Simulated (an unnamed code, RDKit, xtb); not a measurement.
# Isomers of CH8BrNSi2, a sample narrowed down, part 2 of 2

A sample of isomers of CH8BrNSi2 is drawn. Aim: find which of them has the lowest free energy at 298.15 K, then its properties. The sample is small against all isomers, and the most stable one of this formula need not be in it.

xtb, the unnamed code and PySCF; isolated molecules.

## Step 6: The relaxed candidates

| label | spin | r2SCAN-D4/def2-SVP (kcal/mol) | r2SCAN-D4/def2-SVP, relaxed (kcal/mol) | time |
| --- | --- | --- | --- | --- |
| c934b | singlet | 0.0 | 0.0 | 49 s |
| c497c | singlet | 0.9 | 1.0 | 56 s |
| c654b | singlet | 18.9 | 19.9 | 41 s |

c934b: Bond lengths: C1–Si4 1.863 Å, Br2–Si4 2.262 Å, N3–Si4 1.730 Å, N3–Si5 1.751 Å, C1–H6 1.102 Å, C1–H7 1.102 Å, C1–H8 1.101 Å, Si4–H9 1.486 Å, N3–H10 1.020 Å, Si5–H11 1.494 Å, Si5–H12 1.490 Å, Si5–H13 1.496 Å. Some angles: C1–Si4–Br2 107.0°, C1–Si4–N3 110.5°, Br2–Si4–N3 112.1°, Si4–N3–Si5 128.0°, C1–Si4–H9 113.9°, Br2–Si4–H9 105.5°, N3–Si4–H9 107.9°, Si4–C1–H6 110.5°, Si4–C1–H7 110.8°, Si4–C1–H8 110.7°.

c497c: Bond lengths: C1–Si4 1.870 Å, N3–Si4 1.760 Å, Br2–Si5 2.256 Å, N3–Si5 1.723 Å, C1–H6 1.101 Å, C1–H7 1.102 Å, C1–H8 1.102 Å, Si4–H9 1.497 Å, Si4–H10 1.496 Å, N3–H11 1.020 Å, Si5–H12 1.487 Å, Si5–H13 1.485 Å. Some angles: C1–Si4–N3 108.9°, Si4–N3–Si5 128.5°, Br2–Si5–N3 113.3°, C1–Si4–H9 110.3°, C1–Si4–H10 110.9°, N3–Si4–H9 110.6°, N3–Si4–H10 109.1°, Si4–C1–H6 111.8°, Si4–C1–H7 109.8°, Si4–C1–H8 111.4°.

c654b: Bond lengths: C1–N3 1.470 Å, N3–Si4 1.756 Å, Br2–Si5 2.252 Å, N3–Si5 1.728 Å, C1–H6 1.105 Å, C1–H7 1.103 Å, C1–H8 1.104 Å, Si4–H9 1.495 Å, Si4–H10 1.497 Å, Si4–H11 1.489 Å, Si5–H12 1.484 Å, Si5–H13 1.488 Å. Some angles: C1–N3–Si4 116.3°, C1–N3–Si5 117.9°, Si4–N3–Si5 124.4°, Br2–Si5–N3 112.6°, N3–C1–H6 112.4°, N3–C1–H7 110.8°, N3–C1–H8 110.6°, N3–Si4–H9 109.0°, N3–Si4–H10 111.9°, N3–Si4–H11 108.1°.

## Step 7: Harmonic analysis of the finalists

The lowest few in one piece go on as finalists. In this search the thermal terms come from GFN2-xTB at its own nearest minimum. The first, c934b:

Input file start.xyz:

```xyz
13
c934b
C     -0.955284    -0.659077    -1.389678
Br     0.217545    -2.543584     1.084499
N     -0.744454     0.634162     1.258046
Si    -1.138988    -0.846816     0.454777
Si    -1.183697     1.130306     2.878806
H     -1.624259     0.131841    -1.765658
H      0.081438    -0.395674    -1.654300
H     -1.200109    -1.601073    -1.903845
H     -2.503224    -1.249493     0.885292
H      0.023435     1.157022     0.835945
H     -1.492368     2.592084     2.894634
H     -2.393425     0.348307     3.260181
H     -0.104484     0.883965     3.884718
```

On the command line:

```
$ xtb start.xyz --gfn 2 --ohess tight
```

The log of the run (excerpt; [...] marks lines left out):

```text
* xtb version 6.7.1
[...]
          :  # basis functions                  46          :
[...]
          :  # electrons                        32          :
[...]
          :  Hamiltonian                  GFN2-xTB          :
[...]
          :  net charge                          0          :
          :  unpaired electrons                  0          :
[...]
   *** convergence criteria satisfied after 15 iterations ***
[...]
   *** GEOMETRY OPTIMIZATION CONVERGED AFTER 22 ITERATIONS ***
[...]
   *** convergence criteria satisfied after 3 iterations ***
[...]
         ::                     SUMMARY                     ::
         :::::::::::::::::::::::::::::::::::::::::::::::::::::
         :: total energy             -16.781382615346 Eh    ::
         :: gradient norm              0.000123950508 Eh/a0 ::
         :: HOMO-LUMO gap              5.398473428361 eV    ::
         ::.................................................::
         :: SCC energy               -16.941737940635 Eh    ::
         :: -> isotropic ES            0.047886694187 Eh    ::
         :: -> anisotropic ES         -0.001650607581 Eh    ::
         :: -> anisotropic XC         -0.016580545825 Eh    ::
         :: -> dispersion             -0.010370905399 Eh    ::
         :: repulsion energy           0.160355325290 Eh    ::
         :: add. restraining           0.000000000000 Eh    ::
         :: total charge              -0.000000000000 e     ::
         :::::::::::::::::::::::::::::::::::::::::::::::::::::
[...]
        16        2.0000           -0.4003086             -10.8930 (HOMO)
        17                         -0.2019186              -5.4945 (LUMO)
[...]
molecular dipole:
                 x           y           z       tot (Debye)
 q only:       -0.362       0.667      -0.014
   full:       -1.194       1.819      -0.914       5.999
molecular quadrupole (traceless):
[...]
          | TOTAL ENERGY              -16.781382615408 Eh   |
          | TOTAL ENTHALPY            -16.684573106341 Eh   |
          | TOTAL FREE ENERGY         -16.731293894950 Eh   |
          | GRADIENT NORM               0.000123901581 Eh/α |
[...]
```

## Step 8: Zero-point energy and free-energy terms

As xtb prints them, at 298.15 K, with its own treatment of low modes:

| label | SMILES | spin | lowest mode (cm⁻¹) | zero-point (kcal/mol) | G − E (kcal/mol) |
| --- | --- | --- | --- | --- | --- |
| c934b | C[Si@@H](Br)N[SiH3] | singlet | 31 | 54.0 | 31.4 |
| c497c | C[SiH2]N[SiH2]Br | singlet | 25 | 54.4 | 32.2 |
| c654b | CN([SiH3])[SiH2]Br | singlet | 27 | 53.8 | 31.8 |

## Step 9: Energies at the top level

Single points at CCSD(T)/def2-SVP + MP2/def2-TZVPP - MP2/def2-SVP on the refined geometries decide the order.

c934b, CCSD(T)/def2-SVP:

Input file input.yaml:

```yaml
crystal:
  periodic: [false, false, false]
  atoms:
    - {symbol: C, position_ang: [-0.955284, -0.659077, -1.389678]}
    - {symbol: Br, position_ang: [0.217545, -2.543584, 1.084499]}
    - {symbol: "N", position_ang: [-0.744454, 0.634162, 1.258046]}
    - {symbol: Si, position_ang: [-1.138988, -0.846816, 0.454777]}
    - {symbol: Si, position_ang: [-1.183697, 1.130306, 2.878806]}
    - {symbol: H, position_ang: [-1.624259, 0.131841, -1.765658]}
    - {symbol: H, position_ang: [0.081438, -0.395674, -1.654300]}
    - {symbol: H, position_ang: [-1.200109, -1.601073, -1.903845]}
    - {symbol: H, position_ang: [-2.503224, -1.249493, 0.885292]}
    - {symbol: H, position_ang: [0.023435, 1.157022, 0.835945]}
    - {symbol: H, position_ang: [-1.492368, 2.592084, 2.894634]}
    - {symbol: H, position_ang: [-2.393425, 0.348307, 3.260181]}
    - {symbol: H, position_ang: [-0.104484, 0.883965, 3.884718]}
basis:
  gaussian: {orbitals: def2-SVP}
correlation: {method: ccsd_t, frozen_orbitals: {Si: 5, H: 0, C: 1, "N": 1, Br: 9}}
```

On the command line:

```
$ dft run input.yaml --threads 2 --pin off --max-ram 5220MiB --events-out events.jsonl --progress --plain --runs-dir runs
```

The log of the run (excerpt; [...] marks lines left out):

```text
Warning: RAYON_NUM_THREADS=2 ignored (pool sized by the plan → 2); use --threads N
Functional definition: HF
  name "HF"
[...]
1341 factors; integrals over basis functions are off by at most 1.2e-3 eV
[...]
mean field -88350.07750625 eV, -3246.8054625214 hartree, gradient 3.1e-6 eV, S^2 0.000000; 0 other end points of the search recorded, 0 dependent functions left out
21 core orbitals not correlated: weight in the atoms' cores, before any rotation towards them, 1.000 or more for the frozen orbitals, at most 0.000 for the correlated occupied ones
reference -88350.07750625 eV, -3246.8054625214 hartree; 21, 21 occupied and 94, 94 virtual orbitals, 1341 factors
second order -20.19208026 eV of doubles, -0.00000000 eV of singles
cycle   1  -21.12134905 eV  change   -9.3e-1 eV  update   9.5e-2
[...]
cycle   8  -21.75856093 eV  change   -3.2e-5 eV  update   3.1e-5
perturbative correction -0.55578125 eV, -0.0204245841 hartree
Total energy: -88372.39184843 eV, -3247.6254994712 hartree
```

Run time: 26 s. Hardware: 2 threads of Arm Neoverse V2, shared host; peak memory 0.88 GiB.

## Step 10: c934b at MP2/def2-TZVPP

input.yaml: that of step 9 with these lines changed.

```diff
@@ -17,3 +17,6 @@
 basis:
-  gaussian: {orbitals: def2-SVP}
-correlation: {method: ccsd_t, frozen_orbitals: {Si: 5, H: 0, C: 1, "N": 1, Br: 9}}
+  gaussian:
+    orbitals: def2-TZVPP
+correlation:
+  method: mp2
+  frozen_orbitals: {Si: 5, H: 0, C: 1, "N": 1, Br: 9}
```

On the command line:

```
$ dft run input.yaml --threads 2 --pin off --max-ram 5220MiB --events-out events.jsonl --progress --plain --runs-dir runs
```

The log of the run:

```text
Warning: RAYON_NUM_THREADS=2 ignored (pool sized by the plan → 2); use --threads N
Functional definition: HF
  name "HF"
  exchange = exact_x
  correlation = 0
1794 factors; integrals over basis functions are off by at most 1.1e-3 eV
mean field evaluation 1: about -88363.0194 eV, gradient 4.1e1 eV
mean field evaluation 2: about -88363.2848 eV, gradient 4.1e1 eV
mean field evaluation 4: about -88367.3818 eV, gradient 4.4e0 eV
mean field evaluation 8: about -88367.4564 eV, gradient 2.4e-1 eV
mean field evaluation 16: about -88367.4566 eV, gradient 1.2e-6 eV
mean field -88367.45664626 eV, -3247.4441341366 hartree, gradient 1.2e-6 eV, S^2 0.000000; 0 other end points of the search recorded, 0 dependent functions left out
21 core orbitals not correlated: weight in the atoms' cores, before any rotation towards them, 1.000 or more for the frozen orbitals, at most 0.000 for the correlated occupied ones
reference -88367.45664626 eV, -3247.4441341366 hartree; 21, 21 occupied and 264, 264 virtual orbitals, 1794 factors
second order -24.86770073 eV of doubles, -0.00000000 eV of singles
Total energy: -88392.32434699 eV, -3248.3580052823 hartree
```

Run time: 10 s. Hardware: 2 threads of Arm Neoverse V2, shared host; peak memory 0.94 GiB.

## Step 11: c497c at CCSD(T)/def2-SVP

Input file input.yaml:

```yaml
crystal:
  periodic: [false, false, false]
  atoms:
    - {symbol: C, position_ang: [-2.501312, 1.187734, 0.979379]}
    - {symbol: Br, position_ang: [0.491215, -0.574718, -1.458484]}
    - {symbol: N, position_ang: [-1.853731, -1.674513, 0.643381]}
    - {symbol: Si, position_ang: [-3.182961, -0.520820, 0.645839]}
    - {symbol: Si, position_ang: [-0.162498, -1.360568, 0.552278]}
    - {symbol: H, position_ang: [-2.016659, 1.248673, 1.966402]}
    - {symbol: H, position_ang: [-3.319449, 1.925577, 0.959615]}
    - {symbol: H, position_ang: [-1.766224, 1.483981, 0.213221]}
    - {symbol: H, position_ang: [-3.903508, -0.544720, -0.666305]}
    - {symbol: H, position_ang: [-4.171825, -0.914635, 1.697293]}
    - {symbol: H, position_ang: [-2.112689, -2.635517, 0.420816]}
    - {symbol: H, position_ang: [0.573213, -2.633210, 0.773294]}
    - {symbol: H, position_ang: [0.229393, -0.307907, 1.523693]}
basis:
  gaussian:
    orbitals: def2-SVP
correlation:
  method: ccsd_t
  frozen_orbitals: {Si: 5, H: 0, C: 1, "N": 1, Br: 9}
```

On the command line:

```
$ dft run input.yaml --threads 2 --pin off --max-ram 5220MiB --events-out events.jsonl --progress --plain --runs-dir runs
```

The log of the run (excerpt; [...] marks lines left out):

```text
Warning: RAYON_NUM_THREADS=2 ignored (pool sized by the plan → 2); use --threads N
Functional definition: HF
  name "HF"
[...]
1341 factors; integrals over basis functions are off by at most 1.1e-3 eV
[...]
mean field -88350.01418946 eV, -3246.8031356722 hartree, gradient 3.0e-6 eV, S^2 0.000000; 0 other end points of the search recorded, 0 dependent functions left out
21 core orbitals not correlated: weight in the atoms' cores, before any rotation towards them, 1.000 or more for the frozen orbitals, at most 0.000 for the correlated occupied ones
reference -88350.01418946 eV, -3246.8031356722 hartree; 21, 21 occupied and 94, 94 virtual orbitals, 1341 factors
second order -20.19775167 eV of doubles, -0.00000000 eV of singles
cycle   1  -21.13523261 eV  change   -9.4e-1 eV  update   9.5e-2
[...]
cycle   8  -21.76976532 eV  change   -3.9e-5 eV  update   3.7e-5
perturbative correction -0.55582575 eV, -0.0204262196 hartree
Total energy: -88372.33978053 eV, -3247.6235860111 hartree
```

Wall time 26 s (2 threads of Arm Neoverse V2, shared host); peak memory 0.89 GiB.

## Step 12: Putting it together

Energies in kcal/mol from c934b; G adds the thermal terms to the CCSD(T)/def2-SVP + MP2/def2-TZVPP - MP2/def2-SVP energy. The columns left of the relaxed level are at the tight-binding geometries.

| label | SMILES | spin | GFN2-xTB | HF/STO-3G | r2SCAN-D4/def2-SVP | r2SCAN-D4/def2-SVP, relaxed | HF/def2-SVP | MP2/def2-SVP | CCSD(T)/def2-SVP + MP2/def2-TZVPP - MP2/def2-SVP | G | share at equilibrium | T1 |
| --- | --- | --- | --- | --- | --- | --- | --- | --- | --- | --- | --- | --- |
| c934b | C[Si@@H](Br)N[SiH3] | singlet | 0.0 | 0.0 | 0.0 | 0.0 | 0.0 | 0.0 | 0.0 | 0.0 | 96.5 % | 0.009 |
| c497c | C[SiH2]N[SiH2]Br | singlet | -1.3 | 1.1 | 0.9 | 1.0 | 1.5 | 1.3 | 1.2 | 2.0 | 3.5 % | 0.009 |
| c654b | CN([SiH3])[SiH2]Br | singlet | -4.0 | 14.4 | 18.9 | 19.9 | 19.0 | 18.5 | 20.5 | 20.9 | < 0.1 % | 0.009 |

Lowest found: c934b, `C[Si@@H](Br)N[SiH3]`, a singlet. Bond lengths: C1–Si4 1.863 Å, Br2–Si4 2.262 Å, N3–Si4 1.730 Å, N3–Si5 1.751 Å, C1–H6 1.102 Å, C1–H7 1.102 Å, C1–H8 1.101 Å, Si4–H9 1.486 Å, N3–H10 1.020 Å, Si5–H11 1.494 Å, Si5–H12 1.490 Å, Si5–H13 1.496 Å. Some angles: C1–Si4–Br2 107.0°, C1–Si4–N3 110.5°, Br2–Si4–N3 112.1°, Si4–N3–Si5 128.0°, C1–Si4–H9 113.9°, Br2–Si4–H9 105.5°, N3–Si4–H9 107.9°, Si4–C1–H6 110.5°, Si4–C1–H7 110.8°, Si4–C1–H8 110.7°.

```xyz
13

C    -0.9553   -0.6591   -1.3897
Br    0.2175   -2.5436    1.0845
N    -0.7445    0.6342    1.2580
Si   -1.1390   -0.8468    0.4548
Si   -1.1837    1.1303    2.8788
H    -1.6243    0.1318   -1.7657
H     0.0814   -0.3957   -1.6543
H    -1.2001   -1.6011   -1.9038
H    -2.5032   -1.2495    0.8853
H     0.0234    1.1570    0.8359
H    -1.4924    2.5921    2.8946
H    -2.3934    0.3483    3.2602
H    -0.1045    0.8840    3.8847
```

## Step 13: Summary of results

This closing draws on all 2 parts.

```
                                 quantity                                                                   value
                   lowest structure found                                            C[Si@@H](Br)N[SiH3], singlet
                            next finalist                     C[SiH2]N[SiH2]Br, singlet, 2.0 kcal/mol higher in G
share at equilibrium, among the finalists                                                                  96.5 %
                                   funnel  10 starts, 9 minima at GFN2-xTB, 8 screening runs, 3 relaxed, 3 ranked
```

**Reading.** The search ends on `C[Si@@H](Br)N[SiH3]`. The margin, 2.0 kcal/mol, is modest. HF/STO-3G, r2SCAN-D4/def2-SVP, r2SCAN-D4/def2-SVP, relaxed, HF/def2-SVP and MP2/def2-SVP already put its bonding pattern lowest among the structures in one piece; GFN2-xTB favours the singlet CN([SiH3])[SiH2]Br. 3 minima inside the window were never screened. The search is not exhaustive (a finite list of starts, one conformer a finalist), so a lower isomer can't be ruled out. Only 3 drawn patterns were tried, so whole families of isomers are missing, and the result ranks this sample alone. The lowest isomer need not be the one that is made and kept in a bottle, which depends on barriers.
